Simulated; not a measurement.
**C2BF2O4 (charge -1): harmonic frequencies at the relaxed geometry**

At which frequencies does C2BF2O4 (charge -1) vibrate? The task is harmonic frequencies at the relaxed geometry, for C2BF2O4 (charge -1).

All numbers are computed with an electronic-structure code, driven from Python. Level of theory: B3LYP/cc-pVDZ.

## 1. Starting point

Bond lengths: F1–B2 1.454 Å, B2–F3 1.454 Å, B2–O4 1.507 Å, O4–C5 1.383 Å, C5–O6 1.259 Å, C5–C7 1.440 Å, C7–O8 1.259 Å, B2–O9 1.507 Å, C7–O9 1.383 Å. Angles: F1–B2–F3 110.6°, F1–B2–O4 110.3°, F1–B2–O9 110.3°, F3–B2–O4 110.3°, F3–B2–O9 110.3°, O4–B2–O9 104.8°, B2–O4–C5 107.6°, O4–C5–O6 124.2°, O4–C5–C7 110.0°, O6–C5–C7 125.8°, C5–C7–O8 125.8°, C5–C7–O9 110.0°, O8–C7–O9 124.2°, B2–O9–C7 107.6°.

No structure file is read: the coordinates are typed or built in the script.

## 2. The script

File freq.py:

```python
import dft as az
from ase import Atoms
from ase.thermochemistry import IdealGasThermo
import numpy as np

geometry_ang = [
    ("F", (-2.0215, -0.2212, -1.2431)),
    ("B", (-1.2267, -0.1298, -0.0286)),
    ("F", (-2.0781, -0.2125, 1.1476)),
    ("O", (-0.4375, 1.1542, -0.0146)),
    ("C", (0.9044, 0.8195, 0.0184)),
    ("O", (1.8421, 1.6589, 0.0375)),
    ("C", (1.0557, -0.6121, 0.0272)),
    ("O", (2.148, -1.2367, 0.0554)),
    ("O", (-0.1866, -1.2203, 0.0001)),
]
mol = az.Crystal.molecule()
for symbol, xyz in geometry_ang:
    mol = mol.atom(symbol, xyz)

base = mol.calculation()
base = base.basis(gaussian="cc-pVDZ").functional("b3lyp")
base = base.charge(-1)
symbols = [site.symbol for site in mol.cartesian_sites]
start = np.array([site.position_ang for site in mol.cartesian_sites], dtype=float)
r = base.relax(force_tolerance=0.003, max_steps=100).run(threads=1, backend="cpu").report
end = np.array(r["positions_ang"])

print("final positions (A) and the move of each atom")
for symbol, xyz, old in zip(symbols, end, start):
    print(f"{symbol:2s} {xyz[0]:10.5f} {xyz[1]:10.5f} {xyz[2]:10.5f}   {np.linalg.norm(xyz - old):7.4f}")

minimum = az.Crystal.molecule()
for symbol, place in zip(symbols, end):
    minimum = minimum.atom(symbol, place.tolist())
vibrating = (
    minimum.calculation()
    .basis(gaussian="cc-pVDZ")
    .functional("b3lyp")
    .charge(-1)
    .phonons(temperatures=(200, 600, 100))
)
vib = vibrating.run(threads=1, backend="cpu").report["vibrations"]
sums = vib["harmonic_sums"]
modes = [m["omega_inv_cm"] for m in sums["modes_at_gamma"] if m["rigid_motion"] == "no"]
for number, w in enumerate(modes, start=1):
    print(f"mode {number:2d} {w:9.1f} 1/cm {w / 8065.544 * 1000:8.2f} meV")
print("imaginary modes:", sum(w < 0 for w in modes), " zero-point energy:", round(sums["zero_point_energy_ev"], 4), "eV")
gas = IdealGasThermo(vib_energies=[w / 8065.544 for w in modes if w > 0], geometry="linear" if len(modes) == 3 * len(symbols) - 5 else "nonlinear",
                     atoms=Atoms(symbols, positions=end), symmetrynumber=1, spin=0.0)
print(f"H(298 K) - E = {gas.get_enthalpy(298.15, verbose=False):.4f} eV")
print(f"S(298 K, 1 bar) = {96485.33 * gas.get_entropy(298.15, 1e5, verbose=False):.1f} J/(mol K) with symmetry number 1")
```

## 3. The input behind the calls

The package turns the script's settings into the engine's input (first run):

```yaml
crystal:
  periodic: [false, false, false]
  atoms:
    - { symbol: F, position_ang: [-2.0215, -0.2212, -1.2431] }
    - { symbol: B, position_ang: [-1.2267, -0.1298, -0.0286] }
    - { symbol: F, position_ang: [-2.0781, -0.2125, 1.1476] }
    - { symbol: O, position_ang: [-0.4375, 1.1542, -0.0146] }
    - { symbol: C, position_ang: [0.9044, 0.8195, 0.0184] }
    - { symbol: O, position_ang: [1.8421, 1.6589, 0.0375] }
    - { symbol: C, position_ang: [1.0557, -0.6121, 0.0272] }
    - { symbol: O, position_ang: [2.148, -1.2367, 0.0554] }
    - { symbol: O, position_ang: [-0.1866, -1.2203, 0.0001] }
basis:
  gaussian:
    orbitals: cc-pVDZ
hamiltonian:
  xc: b3lyp
total_charge: -1.0
relax:
  f_tol: 0.003
  max_steps: 100
```

## 4. Running it

Command:

```
python freq.py
```

The program printed:

```text
final positions (A) and the move of each atom
F    -1.96949   -0.21547   -1.19800    0.0691
B    -1.21598   -0.12865   -0.02834    0.0108
F    -2.02395   -0.20704    1.10500    0.0691
O    -0.41758    1.14727   -0.01413    0.0211
C     0.87791    0.87326    0.01758    0.0599
O     1.78237    1.68030    0.03603    0.0635
C     1.04100   -0.67023    0.02710    0.0600
O     2.09411   -1.27016    0.05428    0.0634
O    -0.16859   -1.20928    0.00039    0.0211
mode  1      88.4 1/cm    10.96 meV
mode  2     116.1 1/cm    14.39 meV
mode  3     327.7 1/cm    40.62 meV
mode  4     330.1 1/cm    40.92 meV
mode  5     357.6 1/cm    44.34 meV
mode  6     365.2 1/cm    45.28 meV
mode  7     463.6 1/cm    57.48 meV
mode  8     512.2 1/cm    63.50 meV
mode  9     597.9 1/cm    74.13 meV
mode 10     608.7 1/cm    75.47 meV
mode 11     683.3 1/cm    84.72 meV
mode 12     706.1 1/cm    87.55 meV
mode 13     846.9 1/cm   105.00 meV
mode 14     927.8 1/cm   115.03 meV
mode 15     957.6 1/cm   118.73 meV
mode 16    1120.2 1/cm   138.89 meV
mode 17    1192.8 1/cm   147.89 meV
mode 18    1255.4 1/cm   155.66 meV
mode 19    1358.7 1/cm   168.46 meV
mode 20    1825.4 1/cm   226.32 meV
mode 21    1850.0 1/cm   229.37 meV
imaginary modes: 0  zero-point energy: 1.0224 eV
H(298 K) - E = 1.2385 eV
S(298 K, 1 bar) = 353.3 J/(mol K) with symmetry number 1
```

It took 6.8 min on 1 thread of Arm Neoverse V1, shared host; peak memory 0.43 GiB.

## 5. What changed from run to run

The engine's inputs for the other runs:

Run 2, against run 1:

```diff
@@ -4,9 +4,9 @@
-    - { symbol: F, position_ang: [-2.0215, -0.2212, -1.2431] }
-    - { symbol: B, position_ang: [-1.2267, -0.1298, -0.0286] }
-    - { symbol: F, position_ang: [-2.0781, -0.2125, 1.1476] }
-    - { symbol: O, position_ang: [-0.4375, 1.1542, -0.0146] }
-    - { symbol: C, position_ang: [0.9044, 0.8195, 0.0184] }
-    - { symbol: O, position_ang: [1.8421, 1.6589, 0.0375] }
-    - { symbol: C, position_ang: [1.0557, -0.6121, 0.0272] }
-    - { symbol: O, position_ang: [2.148, -1.2367, 0.0554] }
-    - { symbol: O, position_ang: [-0.1866, -1.2203, 0.0001] }
+    - { symbol: F, position_ang: [-1.9694863290271558, -0.21547297763041795, -1.1979982231695199] }
+    - { symbol: B, position_ang: [-1.2159846131438807, -0.12864960278374576, -0.028340824394539294] }
+    - { symbol: F, position_ang: [-2.0239524886074634, -0.20704290621889032, 1.1049950906769277] }
+    - { symbol: O, position_ang: [-0.4175844832488646, 1.1472720616891305, -0.014125661712073903] }
+    - { symbol: C, position_ang: [0.8779116152777503, 0.87326203474242, 0.01757838912530435] }
+    - { symbol: O, position_ang: [1.7823712283746087, 1.6803005802170297, 0.03602512946742517] }
+    - { symbol: C, position_ang: [1.0410007430075647, -0.6702311420149846, 0.027096762549781606] }
+    - { symbol: O, position_ang: [2.0941141326761374, -1.2701574506099524, 0.05427768570459318] }
+    - { symbol: O, position_ang: [-0.1685898053086963, -1.2092805973905891, 0.00039165175210110874] }
@@ -19,3 +19,5 @@
-relax:
-  f_tol: 0.003
-  max_steps: 100
+phonons:
+  temperatures:
+    t_min: 200.0
+    t_max: 600.0
+    t_step: 100.0
```

## 6. Run by run

From the records of these 2 runs:

| run | kind of run | energy from run 2 (eV) | SCF cycles in all | CPU time (s) |
| --- | --- | --- | --- | --- |
| 1 | relaxation | 0.0000 | 73 | 74 |
| 2 | phonons | 0.0000 | 341 | 340 |

## 7. How the relaxation of run 1 went

Relaxation path:

| step | E - E(step 1) (eV) | largest force component (eV/Å) |
| --- | --- | --- |
| 1 | 0.0000 | 5.4940 |
| 2 | -0.4348 | 2.5029 |
| 3 | -0.5392 | 0.4884 |
| 4 | -0.4705 | 2.0506 |
| 5 | -0.5489 | 0.0620 |
| 6 | -0.5492 | 0.0075 |
| 7 | -0.5492 | 0.0015 |

Step 1 is the start. Step 4 was tried and not accepted.

Before: Bond lengths: F1–B2 1.454 Å, B2–F3 1.454 Å, B2–O4 1.507 Å, O4–C5 1.383 Å, C5–O6 1.259 Å, C5–C7 1.440 Å, C7–O8 1.259 Å, B2–O9 1.507 Å, C7–O9 1.383 Å. Angles: F1–B2–F3 110.6°, F1–B2–O4 110.3°, F1–B2–O9 110.3°, F3–B2–O4 110.3°, F3–B2–O9 110.3°, O4–B2–O9 104.8°, B2–O4–C5 107.6°, O4–C5–O6 124.2°, O4–C5–C7 110.0°, O6–C5–C7 125.8°, C5–C7–O8 125.8°, C5–C7–O9 110.0°, O8–C7–O9 124.2°, B2–O9–C7 107.6°.

After: Bond lengths: F1–B2 1.394 Å, B2–F3 1.394 Å, B2–O4 1.505 Å, O4–C5 1.325 Å, C5–O6 1.212 Å, C5–C7 1.552 Å, C7–O8 1.212 Å, B2–O9 1.505 Å, C7–O9 1.325 Å. Angles: F1–B2–F3 111.4°, F1–B2–O4 110.3°, F1–B2–O9 110.3°, F3–B2–O4 110.3°, F3–B2–O9 110.3°, O4–B2–O9 103.8°, B2–O4–C5 110.1°, O4–C5–O6 126.3°, O4–C5–C7 108.0°, O6–C5–C7 125.7°, C5–C7–O8 125.7°, C5–C7–O9 108.0°, O8–C7–O9 126.3°, B2–O9–C7 110.1°.

## 8. Harmonic frequencies

Frequencies (cm⁻¹; negative: imaginary): 88, 116, 328, 330, 358, 365, 464, 512, 598, 609, 683, 706, 847, 928, 958, 1120, 1193, 1255, 1359, 1825, 1850.

## 9. What came out

| quantity | value |
| --- | --- |
| runs compared | 2 |
| moves of the relaxation of run 1 | 5 |
| energy gained in run 1 | 0.549 eV |
| last largest force component of run 1 | 0.0015 eV/Å |
| highest frequency | 1850 cm⁻¹ |
| imaginary modes | 0 |
| zero-point energy | 1.022 eV |

In words: In CPU time, run 2 (phonons) cost about 4.5 times as much as run 1 (relaxation). Run 1: The relaxation took 5 moves; the largest shift is 0.069 Å. All frequencies are real, so the geometry is a minimum. The values are harmonic; measured fundamentals also hold anharmonic shifts, mostly downward for stretches. The frequencies are harmonic and unscaled, in a modest basis. b3lyp holds the VWN-RPA fit, as in Gaussian; the form of ORCA and Turbomole is b3lyp5. The entropy takes a symmetry number of 1; a symmetric molecule's is lower by R ln(sigma). Anions want diffuse functions, which this basis lacks.
